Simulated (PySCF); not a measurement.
**C₂H₈BN: core binding energies at several levels of theory**

Aim: compute the core binding energies of C₂H₈BN (`CCBN`) at several levels, and see how far they spread and what each costs.

Computed with PySCF 2.14.0, with density-fitted response routines of our own, on a single molecule in the gas phase. Atoms count from 0, in the outputs and in this text.

## (1) The molecule as given

12 atoms, charge 0, multiplicity 1; geometry from: GFN2-xTB. The atoms were then displaced at random by about 0.01 Å, so the start is not that level's minimum.

Bonds of the start (Å): C0–C1 1.50, C1–B2 1.59, B2–N3 1.43, C0–H4 1.11, C0–H5 1.09, C0–H6 1.11, C1–H7 1.08, C1–H8 1.12, B2–H9 1.15, N3–H10 0.97, N3–H11 1.01.

## (2) Relaxing the molecule at PBE0-D3(BJ)/def2-SVP

The job: settings as JSON, then the geometry in Å.

```
{"job": {"xc": "PBE0", "basis": "def2-SVP", "d3": "d3bj", "grid": 1, "shake": 0.01, "kind": "geom"}, "charge": 0, "multiplicity": 1}
C     -1.677220     0.072140     0.005950
C     -0.347180    -0.569530     0.257490
B      0.837320     0.105740    -0.550770
N      2.079630     0.389220     0.098570
H     -1.937450     0.072080    -1.069990
H     -2.498080    -0.409140     0.538030
H     -1.670630     1.134610     0.325910
H     -0.402490    -1.609000    -0.046230
H     -0.158110    -0.564990     1.356550
H      0.762110     0.363310    -1.673010
H      2.841210     0.792890    -0.336030
H      2.210580     0.194400     1.084510
```

Started as:

```console
OMP_NUM_THREADS=1 python probes_run.py task.json out
```

The driver reads the jobs from task.json and runs them one after another.

The log of the run:

```text
step   0  E = -160.35834250  max force = 0.062214
step   1  E = -160.36400173  max force = 0.013093
step   2  E = -160.36446736  max force = 0.002410
step   3  E = -160.36445663  max force = 0.003177
step   4  E = -160.36452516  max force = 0.000823
step   5  E = -160.36454020  max force = 0.000522
step   6  E = -160.36454775  max force = 0.000231
optimisation converged
```

It took 15 s on 1 thread of Arm Neoverse V2, shared host; peak memory 0.39 GiB.

Relaxation path:

```csv
step,energy from step 0 (eV),largest force component (eV/Å)
0,0.0000,3.1992
1,-0.1540,0.6733
2,-0.1667,0.1239
3,-0.1664,0.1634
4,-0.1682,0.0423
5,-0.1686,0.0268
6,-0.1689,0.0119
```

Close pairs (by a distance rule), those that changed most:

```csv
bond,before (Å),after (Å),change (Å)
B2–H9,1.154,1.216,+0.062
N3–H10,0.965,1.011,+0.046
B2–N3,1.430,1.393,-0.037
C0–C1,1.498,1.529,+0.031
C1–H7,1.084,1.107,+0.023
C0–H5,1.090,1.102,+0.012
C1–H8,1.115,1.105,-0.010
C0–H6,1.110,1.102,-0.008
```

The next job starts from the end point, and lists it.

```csv
at the end point,value
point group (found at 0.08 Å tolerance),C1
"rotational constants (GHz, main isotopes)","22.858, 3.696, 3.586"
dipole moment (D),1.86
```

## (3) Core-electron binding energies: SCAN, X2C

The job: settings as JSON, then the geometry in Å.

```
{"job": {"kind": "xps"}, "charge": 0, "multiplicity": 1}
C     -1.679935    -0.035504    -0.067821
C     -0.306518    -0.626723     0.251889
B      0.880781     0.115920    -0.476001
N      1.989097     0.608809     0.209262
H     -1.868126    -0.027491    -1.153268
H     -2.497880    -0.602449     0.404764
H     -1.763021     1.006886     0.280029
H     -0.283597    -1.679131    -0.090697
H     -0.151337    -0.664441     1.345346
H      0.856671     0.278511    -1.681038
H      2.762090     1.074175    -0.247085
H      2.099098     0.524851     1.212417
```

Level: delta-SCF UKS SCAN, pcX-2 on the ionised atom, pcseg-1 elsewhere, spin-free X2C.

The log of the run:

```text
ground state, core basis on atom 0 (C), 127 functions
  cycle   1  E = -160.55773925  |g| = 5.57e-01
  cycle   2  E = -160.49403138  |g| = 7.45e-01
  cycle   3  E = -160.63868192  |g| = 5.49e-02
  cycle   4  E = -160.63925926  |g| = 3.17e-02
  cycle   5  E = -160.63949923  |g| = 1.04e-02
  cycle   6  E = -160.63952309  |g| = 2.68e-03
  cycle   7  E = -160.63952545  |g| = 7.49e-04
  cycle   8  E = -160.63952635  |g| = 2.04e-04
  E(ground) = -160.64800073 Eh
hole in C 1s of atom 0
  cycle   1  E = -149.41291076  |g| = 1.50e+00
  cycle   2  E = -148.86300112  |g| = 1.74e+00
  cycle   3  E = -149.92813073  |g| = 3.21e-01
  cycle   4  E = -149.95498272  |g| = 1.75e-01
  cycle   5  E = -149.96814112  |g| = 5.54e-02
  cycle   6  E = -149.96951858  |g| = 1.03e-02
  cycle   7  E = -149.96956987  |g| = 5.38e-03
  cycle   8  E = -149.96958736  |g| = 1.51e-03
  cycle   9  E = -149.96958924  |g| = 7.16e-04
  cycle  10  E = -149.96958979  |g| = 2.98e-04
  E(ion) = -149.97733843 Eh   <S^2> = 0.7680   hole on atom = 1.000   binding energy = 290.364 eV
ground state, core basis on atom 1 (C), 127 functions
  cycle   1  E = -160.63931942  |g| = 5.91e-02
  cycle   2  E = -160.63925499  |g| = 2.60e-02
  cycle   3  E = -160.63931632  |g| = 2.08e-02
  cycle   4  E = -160.63942296  |g| = 1.16e-03
  cycle   5  E = -160.63942330  |g| = 2.80e-04
  E(ground) = -160.64799478 Eh
hole in C 1s of atom 1
  cycle   1  E = -149.42694909  |g| = 1.51e+00
  cycle   2  E = -148.81523861  |g| = 1.78e+00
  cycle   3  E = -149.93654126  |g| = 3.55e-01
  cycle   4  E = -149.96410592  |g| = 2.28e-01
  cycle   5  E = -149.98838777  |g| = 5.12e-02
  cycle   6  E = -149.98951215  |g| = 9.36e-03
  cycle   7  E = -149.98954781  |g| = 5.72e-03
  cycle   8  E = -149.98956611  |g| = 1.36e-03
  cycle   9  E = -149.98956715  |g| = 5.95e-04
  cycle  10  E = -149.98956789  |g| = 2.01e-04
  E(ion) = -149.99696868 Eh   <S^2> = 0.7670   hole on atom = 1.000   binding energy = 289.829 eV
ground state, core basis on atom 2 (B), 127 functions
  cycle   1  E = -160.63348020  |g| = 4.95e-02
  cycle   2  E = -160.63336271  |g| = 3.20e-02
  cycle   3  E = -160.63351346  |g| = 2.14e-02
  cycle   4  E = -160.63362164  |g| = 5.26e-03
  cycle   5  E = -160.63362869  |g| = 4.98e-04
  E(ground) = -160.64338684 Eh
hole in B 1s of atom 2
  cycle   1  E = -153.05114549  |g| = 1.17e+00
  cycle   2  E = -151.99272152  |g| = 1.69e+00
  cycle   3  E = -153.37288205  |g| = 3.69e-01
  cycle   4  E = -153.43796093  |g| = 1.72e-01
  cycle   5  E = -153.45246561  |g| = 4.90e-02
  cycle   6  E = -153.45334359  |g| = 3.35e-02
  cycle   7  E = -153.45392277  |g| = 1.32e-02
  cycle   8  E = -153.45413624  |g| = 7.24e-03
  cycle   9  E = -153.45425262  |g| = 4.58e-03
  cycle  10  E = -153.45432431  |g| = 2.50e-03
  cycle  11  E = -153.45433626  |g| = 1.29e-03
  cycle  12  E = -153.45433874  |g| = 4.53e-04
  E(ion) = -153.46476466 Eh   <S^2> = 0.8146   hole on atom = 1.000   binding energy = 195.340 eV
ground state, core basis on atom 3 (N), 127 functions
  cycle   1  E = -160.65230277  |g| = 7.18e-02
  cycle   2  E = -160.65230945  |g| = 5.93e-03
  cycle   3  E = -160.65230696  |g| = 6.28e-03
  cycle   4  E = -160.65231808  |g| = 5.56e-04
  cycle   5  E = -160.65231839  |g| = 2.13e-04
  E(ground) = -160.65921617 Eh
hole in N 1s of atom 3
  cycle   1  E = -145.06885113  |g| = 1.86e+00
  cycle   2  E = -144.61308076  |g| = 1.95e+00
  cycle   3  E = -145.72473759  |g| = 3.34e-01
  cycle   4  E = -145.75318285  |g| = 1.25e-01
  cycle   5  E = -145.76125588  |g| = 3.56e-02
  cycle   6  E = -145.76192336  |g| = 4.93e-03
  cycle   7  E = -145.76193432  |g| = 2.73e-03
  cycle   8  E = -145.76193875  |g| = 9.33e-04
  cycle   9  E = -145.76193912  |g| = 3.49e-04
  E(ion) = -145.76798895 Eh   <S^2> = 0.7638   hole on atom = 1.000   binding energy = 405.211 eV
```

Run time: 18 s. Hardware: 1 thread of Arm Neoverse V2, shared host; peak memory 0.44 GiB.

The holes in one table. −ε is the ground-state orbital energy:

```csv
hole,stands for,environment,ΔSCF (eV),−ε (eV),⟨S²⟩
C1s on C0,C0,methyl carbon,290.36,273.1,0.768
C1s on C1,C1,sp3 CH2 bonded to B,289.83,272.8,0.767
B1s on B2,B2,"boron bonded to C, N, H",195.34,179.4,0.815
N1s on N3,N3,"nitrogen bonded to B, 2 H",405.21,385.9,0.764
```

## (4) Core holes by ΔSCF: B3LYP, X2C

The job, as its differences from that of step 3:

```diff
@@ -1,2 +1,2 @@
-{"job": {"kind": "xps"}, "charge": 0, "multiplicity": 1}
+{"job": {"kind": "xps", "xc": "B3LYP"}, "charge": 0, "multiplicity": 1}
 C     -1.679935    -0.035504    -0.067821
```

Method: delta-SCF UKS B3LYP, pcX-2 on the ionised atom, pcseg-1 elsewhere, spin-free X2C.

The log of the run:

```text
ground state, core basis on atom 0 (C), 127 functions
  cycle   1  E = -160.68367488  |g| = 4.70e-01
  cycle   2  E = -160.65542003  |g| = 5.89e-01
  cycle   3  E = -160.74179284  |g| = 4.52e-02
  cycle   4  E = -160.74216340  |g| = 2.59e-02
  cycle   5  E = -160.74231708  |g| = 6.80e-03
  cycle   6  E = -160.74232694  |g| = 1.44e-03
  cycle   7  E = -160.74232814  |g| = 1.57e-04
  E(ground) = -160.74239495 Eh
hole in C 1s of atom 0
  cycle   1  E = -149.51860812  |g| = 1.51e+00
  cycle   2  E = -149.09024131  |g| = 1.67e+00
  cycle   3  E = -150.04117137  |g| = 2.56e-01
  cycle   4  E = -150.06341131  |g| = 9.70e-02
  cycle   5  E = -150.06711916  |g| = 3.16e-02
  cycle   6  E = -150.06756027  |g| = 5.38e-03
  cycle   7  E = -150.06757746  |g| = 2.14e-03
  cycle   8  E = -150.06758116  |g| = 7.91e-04
  cycle   9  E = -150.06758177  |g| = 2.95e-04
  E(ion) = -150.06756260 Eh   <S^2> = 0.7600   hole on atom = 1.000   binding energy = 290.477 eV
ground state, core basis on atom 1 (C), 127 functions
  cycle   1  E = -160.74204857  |g| = 4.14e-02
  cycle   2  E = -160.74203961  |g| = 1.23e-02
  cycle   3  E = -160.74203872  |g| = 1.22e-02
  cycle   4  E = -160.74207518  |g| = 1.03e-03
  cycle   5  E = -160.74207488  |g| = 1.90e-04
  E(ground) = -160.74192705 Eh
hole in C 1s of atom 1
  cycle   1  E = -149.53355501  |g| = 1.51e+00
  cycle   2  E = -149.05315441  |g| = 1.71e+00
  cycle   3  E = -150.05523465  |g| = 2.82e-01
  cycle   4  E = -150.07806524  |g| = 1.51e-01
  cycle   5  E = -150.08783838  |g| = 3.01e-02
  cycle   6  E = -150.08823062  |g| = 5.29e-03
  cycle   7  E = -150.08824541  |g| = 2.11e-03
  cycle   8  E = -150.08824897  |g| = 6.92e-04
  cycle   9  E = -150.08824974  |g| = 2.01e-04
  E(ion) = -150.08811569 Eh   <S^2> = 0.7596   hole on atom = 1.000   binding energy = 289.905 eV
ground state, core basis on atom 2 (B), 127 functions
  cycle   1  E = -160.73871580  |g| = 3.31e-02
  cycle   2  E = -160.73872353  |g| = 1.15e-02
  cycle   3  E = -160.73873079  |g| = 9.84e-03
  cycle   4  E = -160.73875435  |g| = 1.39e-03
  cycle   5  E = -160.73875512  |g| = 3.13e-04
  E(ground) = -160.73870678 Eh
hole in B 1s of atom 2
  cycle   1  E = -153.14141609  |g| = 1.17e+00
  cycle   2  E = -152.56220129  |g| = 1.48e+00
  cycle   3  E = -153.45611726  |g| = 4.42e-01
  cycle   4  E = -153.52333924  |g| = 2.37e-01
  cycle   5  E = -153.54793682  |g| = 3.76e-02
  cycle   6  E = -153.54860334  |g| = 1.58e-02
  cycle   7  E = -153.54875450  |g| = 3.12e-03
  cycle   8  E = -153.54877733  |g| = 1.77e-03
  cycle   9  E = -153.54879199  |g| = 7.23e-04
  cycle  10  E = -153.54879432  |g| = 1.85e-04
  E(ion) = -153.54880198 Eh   <S^2> = 0.7697   hole on atom = 1.000   binding energy = 195.647 eV
ground state, core basis on atom 3 (N), 127 functions
  cycle   1  E = -160.75398692  |g| = 5.37e-02
  cycle   2  E = -160.75392684  |g| = 2.50e-02
  cycle   3  E = -160.75393662  |g| = 2.42e-02
  cycle   4  E = -160.75405253  |g| = 2.06e-03
  cycle   5  E = -160.75405349  |g| = 1.52e-04
  E(ground) = -160.75409694 Eh
hole in N 1s of atom 3
  cycle   1  E = -145.17905934  |g| = 1.87e+00
  cycle   2  E = -144.83198661  |g| = 1.90e+00
  cycle   3  E = -145.84241018  |g| = 2.62e-01
  cycle   4  E = -145.86194626  |g| = 7.49e-02
  cycle   5  E = -145.86460757  |g| = 2.09e-02
  cycle   6  E = -145.86482884  |g| = 2.24e-03
  cycle   7  E = -145.86483244  |g| = 1.14e-03
  cycle   8  E = -145.86483261  |g| = 5.26e-04
  cycle   9  E = -145.86483248  |g| = 1.06e-04
  E(ion) = -145.86488680 Eh   <S^2> = 0.7582   hole on atom = 1.000   binding energy = 405.156 eV
```

Wall time 16 s (1 thread of Arm Neoverse V2, shared host); peak memory 0.48 GiB.

Binding energies by hole, beside the orbital energy of the ground state; the difference holds orbital relaxation and, for a density functional, its self-interaction error:

```csv
hole,stands for,environment,ΔSCF (eV),−ε (eV),⟨S²⟩
C1s on C0,C0,methyl carbon,290.48,276.5,0.760
C1s on C1,C1,sp3 CH2 bonded to B,289.90,276.1,0.760
B1s on B2,B2,"boron bonded to C, N, H",195.65,183.0,0.770
N1s on N3,N3,"nitrogen bonded to B, 2 H",405.16,389.7,0.758
```

## (5) Core-electron binding energies: PBE0, X2C

The job, as its differences from that of step 4:

```diff
@@ -1,2 +1,2 @@
-{"job": {"kind": "xps", "xc": "B3LYP"}, "charge": 0, "multiplicity": 1}
+{"job": {"kind": "xps", "xc": "PBE0"}, "charge": 0, "multiplicity": 1}
 C     -1.679935    -0.035504    -0.067821
```

Level: delta-SCF UKS PBE0, pcX-2 on the ionised atom, pcseg-1 elsewhere, spin-free X2C.

The log of the run:

```text
ground state, core basis on atom 0 (C), 127 functions
  cycle   1  E = -160.48061652  |g| = 4.10e-01
  cycle   2  E = -160.47267772  |g| = 4.61e-01
  cycle   3  E = -160.52557975  |g| = 3.52e-02
  cycle   4  E = -160.52581034  |g| = 1.93e-02
  cycle   5  E = -160.52589636  |g| = 5.40e-03
  cycle   6  E = -160.52590235  |g| = 1.18e-03
  cycle   7  E = -160.52590274  |g| = 1.29e-04
  E(ground) = -160.52600470 Eh
hole in C 1s of atom 0
  cycle   1  E = -149.32397136  |g| = 1.51e+00
  cycle   2  E = -149.02437911  |g| = 1.55e+00
  cycle   3  E = -149.84825077  |g| = 2.42e-01
  cycle   4  E = -149.86949656  |g| = 7.54e-02
  cycle   5  E = -149.87169085  |g| = 2.69e-02
  cycle   6  E = -149.87201312  |g| = 4.80e-03
  cycle   7  E = -149.87202838  |g| = 2.14e-03
  cycle   8  E = -149.87203317  |g| = 8.30e-04
  cycle   9  E = -149.87203358  |g| = 2.64e-04
  E(ion) = -149.87203746 Eh   <S^2> = 0.7631   hole on atom = 1.000   binding energy = 289.909 eV
ground state, core basis on atom 1 (C), 127 functions
  cycle   1  E = -160.52604622  |g| = 5.76e-02
  cycle   2  E = -160.52604270  |g| = 1.08e-02
  cycle   3  E = -160.52604040  |g| = 1.13e-02
  cycle   4  E = -160.52607048  |g| = 6.46e-04
  cycle   5  E = -160.52607055  |g| = 9.29e-05
  E(ground) = -160.52597740 Eh
hole in C 1s of atom 1
  cycle   1  E = -149.33751369  |g| = 1.52e+00
  cycle   2  E = -148.98629385  |g| = 1.59e+00
  cycle   3  E = -149.86145293  |g| = 2.67e-01
  cycle   4  E = -149.88435425  |g| = 1.25e-01
  cycle   5  E = -149.89100650  |g| = 2.59e-02
  cycle   6  E = -149.89130466  |g| = 4.43e-03
  cycle   7  E = -149.89131736  |g| = 2.07e-03
  cycle   8  E = -149.89132151  |g| = 7.59e-04
  cycle   9  E = -149.89132193  |g| = 1.88e-04
  E(ion) = -149.89122077 Eh   <S^2> = 0.7626   hole on atom = 1.000   binding energy = 289.386 eV
ground state, core basis on atom 2 (B), 127 functions
  cycle   1  E = -160.52155177  |g| = 4.62e-02
  cycle   2  E = -160.52155494  |g| = 1.45e-02
  cycle   3  E = -160.52156972  |g| = 1.20e-02
  cycle   4  E = -160.52160657  |g| = 6.83e-04
  cycle   5  E = -160.52160687  |g| = 9.45e-05
  E(ground) = -160.52161159 Eh
hole in B 1s of atom 2
  cycle   1  E = -152.95058285  |g| = 1.17e+00
  cycle   2  E = -152.51179132  |g| = 1.37e+00
  cycle   3  E = -153.27183551  |g| = 4.24e-01
  cycle   4  E = -153.33817965  |g| = 2.02e-01
  cycle   5  E = -153.35616836  |g| = 3.09e-02
  cycle   6  E = -153.35666844  |g| = 1.30e-02
  cycle   7  E = -153.35679592  |g| = 3.95e-03
  cycle   8  E = -153.35684566  |g| = 2.49e-03
  cycle   9  E = -153.35688166  |g| = 8.91e-04
  cycle  10  E = -153.35688414  |g| = 2.34e-04
  E(ion) = -153.35693399 Eh   <S^2> = 0.7854   hole on atom = 1.000   binding energy = 194.961 eV
ground state, core basis on atom 3 (N), 127 functions
  cycle   1  E = -160.53754347  |g| = 7.25e-02
  cycle   2  E = -160.53750951  |g| = 1.96e-02
  cycle   3  E = -160.53746652  |g| = 2.44e-02
  cycle   4  E = -160.53758666  |g| = 8.93e-04
  cycle   5  E = -160.53758674  |g| = 9.53e-05
  E(ground) = -160.53767165 Eh
hole in N 1s of atom 3
  cycle   1  E = -144.97932211  |g| = 1.87e+00
  cycle   2  E = -144.75307251  |g| = 1.79e+00
  cycle   3  E = -145.64727357  |g| = 2.43e-01
  cycle   4  E = -145.66480977  |g| = 6.24e-02
  cycle   5  E = -145.66664100  |g| = 1.77e-02
  cycle   6  E = -145.66679987  |g| = 2.19e-03
  cycle   7  E = -145.66680438  |g| = 1.01e-03
  cycle   8  E = -145.66680522  |g| = 5.38e-04
  cycle   9  E = -145.66680478  |g| = 1.10e-04
  E(ion) = -145.66690234 Eh   <S^2> = 0.7601   hole on atom = 1.000   binding energy = 404.654 eV
```

Run time: 15 s. Hardware: 1 thread of Arm Neoverse V2, shared host; peak memory 0.48 GiB.

The holes in one table. −ε is the ground-state orbital energy:

```csv
hole,stands for,environment,ΔSCF (eV),−ε (eV),⟨S²⟩
C1s on C0,C0,methyl carbon,289.91,277.8,0.763
C1s on C1,C1,sp3 CH2 bonded to B,289.39,277.5,0.763
B1s on B2,B2,"boron bonded to C, N, H",194.96,183.9,0.785
N1s on N3,N3,"nitrogen bonded to B, 2 H",404.65,391.5,0.760
```

## (6) Core holes by ΔSCF: PBE, X2C

The job, as its differences from that of step 5:

```diff
@@ -1,2 +1,2 @@
-{"job": {"kind": "xps", "xc": "PBE0"}, "charge": 0, "multiplicity": 1}
+{"job": {"kind": "xps", "xc": "PBE"}, "charge": 0, "multiplicity": 1}
 C     -1.679935    -0.035504    -0.067821
```

Level: delta-SCF UKS PBE, pcX-2 on the ionised atom, pcseg-1 elsewhere, spin-free X2C.

The log of the run:

```text
ground state, core basis on atom 0 (C), 127 functions
  cycle   1  E = -160.40617019  |g| = 5.75e-01
  cycle   2  E = -160.27875723  |g| = 9.08e-01
  cycle   3  E = -160.49635910  |g| = 6.59e-02
  cycle   4  E = -160.49726449  |g| = 3.63e-02
  cycle   5  E = -160.49756737  |g| = 1.35e-02
  cycle   6  E = -160.49760657  |g| = 3.03e-03
  cycle   7  E = -160.49760981  |g| = 3.48e-04
  E(ground) = -160.49773850 Eh
hole in C 1s of atom 0
  cycle   1  E = -149.30791734  |g| = 1.52e+00
  cycle   2  E = -148.43620203  |g| = 1.97e+00
  cycle   3  E = -149.79928423  |g| = 3.67e-01
  cycle   4  E = -149.81190248  |g| = 3.09e-01
  cycle   5  E = -149.85550109  |g| = 6.30e-02
  cycle   6  E = -149.85742143  |g| = 1.12e-02
  cycle   7  E = -149.85749051  |g| = 3.25e-03
  cycle   8  E = -149.85749648  |g| = 9.95e-04
  cycle   9  E = -149.85749693  |g| = 3.35e-04
  E(ion) = -149.85750589 Eh   <S^2> = 0.7606   hole on atom = 1.000   binding energy = 289.535 eV
ground state, core basis on atom 1 (C), 127 functions
  cycle   1  E = -160.49754946  |g| = 7.18e-02
  cycle   2  E = -160.49751218  |g| = 1.69e-02
  cycle   3  E = -160.49743541  |g| = 2.43e-02
  cycle   4  E = -160.49757745  |g| = 2.55e-03
  cycle   5  E = -160.49757927  |g| = 3.98e-04
  E(ground) = -160.49744511 Eh
hole in C 1s of atom 1
  cycle   1  E = -149.32040763  |g| = 1.52e+00
  cycle   2  E = -148.38541923  |g| = 2.02e+00
  cycle   3  E = -149.80617519  |g| = 3.97e-01
  cycle   4  E = -149.81744236  |g| = 3.49e-01
  cycle   5  E = -149.87429138  |g| = 5.84e-02
  cycle   6  E = -149.87586828  |g| = 1.13e-02
  cycle   7  E = -149.87592512  |g| = 4.18e-03
  cycle   8  E = -149.87593473  |g| = 8.03e-04
  cycle   9  E = -149.87593433  |g| = 2.07e-04
  E(ion) = -149.87579624 Eh   <S^2> = 0.7603   hole on atom = 1.000   binding energy = 289.030 eV
ground state, core basis on atom 2 (B), 127 functions
  cycle   1  E = -160.49374674  |g| = 5.63e-02
  cycle   2  E = -160.49371800  |g| = 1.68e-02
  cycle   3  E = -160.49367483  |g| = 2.12e-02
  cycle   4  E = -160.49378636  |g| = 2.55e-03
  cycle   5  E = -160.49378817  |g| = 7.28e-04
  cycle   6  E = -160.49378856  |g| = 1.62e-04
  E(ground) = -160.49376977 Eh
hole in B 1s of atom 2
  cycle   1  E = -152.93431793  |g| = 1.18e+00
  cycle   2  E = -151.22276222  |g| = 1.97e+00
  cycle   3  E = -153.22550971  |g| = 4.47e-01
  cycle   4  E = -153.27058610  |g| = 3.87e-01
  cycle   5  E = -153.33243468  |g| = 1.64e-01
  cycle   6  E = -153.34399092  |g| = 5.49e-02
  cycle   7  E = -153.34549052  |g| = 5.73e-03
  cycle   8  E = -153.34551682  |g| = 2.65e-03
  cycle   9  E = -153.34552377  |g| = 1.35e-03
  cycle  10  E = -153.34552606  |g| = 6.76e-04
  cycle  11  E = -153.34552630  |g| = 1.92e-04
  E(ion) = -153.34556814 Eh   <S^2> = 0.7761   hole on atom = 1.000   binding energy = 194.512 eV
ground state, core basis on atom 3 (N), 127 functions
  cycle   1  E = -160.50918191  |g| = 9.12e-02
  cycle   2  E = -160.50898469  |g| = 3.67e-02
  cycle   3  E = -160.50863805  |g| = 5.49e-02
  cycle   4  E = -160.50926369  |g| = 4.83e-03
  cycle   5  E = -160.50927053  |g| = 3.49e-04
  E(ground) = -160.50935982 Eh
hole in N 1s of atom 3
  cycle   1  E = -144.96065347  |g| = 1.88e+00
  cycle   2  E = -144.09809190  |g| = 2.24e+00
  cycle   3  E = -145.58663107  |g| = 3.92e-01
  cycle   4  E = -145.61886059  |g| = 2.37e-01
  cycle   5  E = -145.64802336  |g| = 5.10e-02
  cycle   6  E = -145.64921166  |g| = 5.19e-03
  cycle   7  E = -145.64922109  |g| = 2.97e-03
  cycle   8  E = -145.64922538  |g| = 6.83e-04
  cycle   9  E = -145.64922555  |g| = 2.35e-04
  E(ion) = -145.64932819 Eh   <S^2> = 0.7581   hole on atom = 1.000   binding energy = 404.362 eV
```

Wall time 10 s (1 thread of Arm Neoverse V2, shared host); peak memory 0.42 GiB.

The holes in one table. −ε is the ground-state orbital energy:

```csv
hole,stands for,environment,ΔSCF (eV),−ε (eV),⟨S²⟩
C1s on C0,C0,methyl carbon,289.54,268.6,0.761
C1s on C1,C1,sp3 CH2 bonded to B,289.03,268.3,0.760
B1s on B2,B2,"boron bonded to C, N, H",194.51,176.3,0.776
N1s on N3,N3,"nitrogen bonded to B, 2 H",404.36,380.7,0.758
```

(Continued in part 2 of 2.)
